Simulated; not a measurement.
# NaTe3As: one candidate structure, part 4 of 4

Where does NaTe3As go from the start given, rhombohedral perovskite type (R-3c, No. 167)?

DFT PBE, scalar-relativistic, plane waves, PAW. Earlier steps stand in the parts before.

## 5. Changing settings: xc lda, ecutwfc left out

File input.yaml:

```yaml
crystal:
  lattice:
    - [4.2630106296, 2.4612503345, 4.6541398353]
    - [-4.2630106296, 2.4612503345, 4.6541398353]
    - [0.0, -4.9225006691, 4.6541398353]
  atoms:
    - { symbol: Na, position: [0.75, 0.75, 0.75] }
    - { symbol: Na, position: [0.25, 0.25, 0.25] }
    - { symbol: Te, position: [0.1372168286, 0.3627831714, 0.75] }
    - { symbol: Te, position: [0.3627831714, 0.75, 0.1372168286] }
    - { symbol: Te, position: [0.8627831714, 0.6372168286, 0.25] }
    - { symbol: Te, position: [0.25, 0.8627831714, 0.6372168286] }
    - { symbol: Te, position: [0.6372168286, 0.25, 0.8627831714] }
    - { symbol: Te, position: [0.75, 0.1372168286, 0.3627831714] }
    - { symbol: As, position: [0.5, 0.5, 0.5] }
    - { symbol: As, position: [0.0, 0.0, 0.0] }
kpoints:
  mp_grid: { grid: [6, 6, 6] }
hamiltonian:
  xc: lda
scf:
  occupations: { method: gaussian, width: 0.1 }
output:
  forces: true
  eigenvalues: true
  stress: true
```

Run with:

```
dft run input.yaml --threads 1 --pin off --max-ram 2560MiB --backend cpu --events-out ev --progress --plain --runs-dir out
```

Standard output, cut to the lines that bear on the results:

```text
Warning: RAYON_NUM_THREADS=1 ignored (pool sized by the plan → 1); use --threads N
[...]
Pseudopotentials: kind: paw
Pseudopotential: Na, paw, valence charge 9, recommended cutoff 420 eV (normal), Na.paw
Pseudopotential: Te, paw, valence charge 16, recommended cutoff 420 eV (normal), Te.paw
Pseudopotential: As, paw, valence charge 15, recommended cutoff 420 eV (normal), As.paw
Functional definition: SPW92
[...]
Crystal: 10 atoms, lattice volume = 292.997 Å³
[...]
  atom   5  Te    -0.07539696     0.00000000    -0.00000000
  atom   6  Te     0.03769848    -0.06529568    -0.00000000
  atom   7  Te     0.03769848     0.06529568     0.00000000
  atom   8  Te    -0.03769848     0.06529568     0.00000000
[...]
--- Stress (GPa, compression-positive) ---
       -3.365822       0.000000       0.000000
        0.000000      -3.365822      -0.000000
        0.000000      -0.000000      -2.793052
  P = ⅓ Tr σ = -3.1749 GPa (-31.749 kbar)
--- Band table (eV; the first three rows and the last of 32) ---
[...]
```

It took 50 s on 1 thread of Arm Neoverse V1, shared host; peak memory 0.83 GiB.

```csv
run,ending,energy change,pressure (GPa),gap (eV),force (eV/Å),cycles,time
step 4,converged,-,0.0,0.00,0.00,-,4.8 min
variant,converged,not comparable,-3.2,0.00,0.08,8,50 s
```

Total energies don't compare across a change of functional; the pressure goes from 0.0 to -3.2 GPa and the largest force goes from 0.00 to 0.08 eV/Å. At this fixed cell a lower pressure means that this functional prefers a smaller volume than the reference.

## 6. Results

This closing draws on all 4 parts. Changes of volume or cell count from the first structure of part 1.

Formation energies count from the elements, computed with the same settings in runs not shown here.

```
                          quantity                                                                        value
               cell (conventional)  a = 8.526 Å, b = 8.526 Å, c = 13.962 Å, α = 90.00°, β = 90.00°, γ = 120.00°
                       space group                                                               R-3c (No. 167)
                            volume                                                                29.30 Å³/atom
                   gap on the mesh                                                                 none (metal)
formation energy from the elements                                                               -0.115 eV/atom
```

What this shows: The space group stayed R-3c, and from the first guess the volume went from 22.39 to 29.30 Å³/atom. With -0.12 eV/atom it lies under the elements, which doesn't yet make it stable against other compounds of them. Spin-orbit coupling is left out for Te.
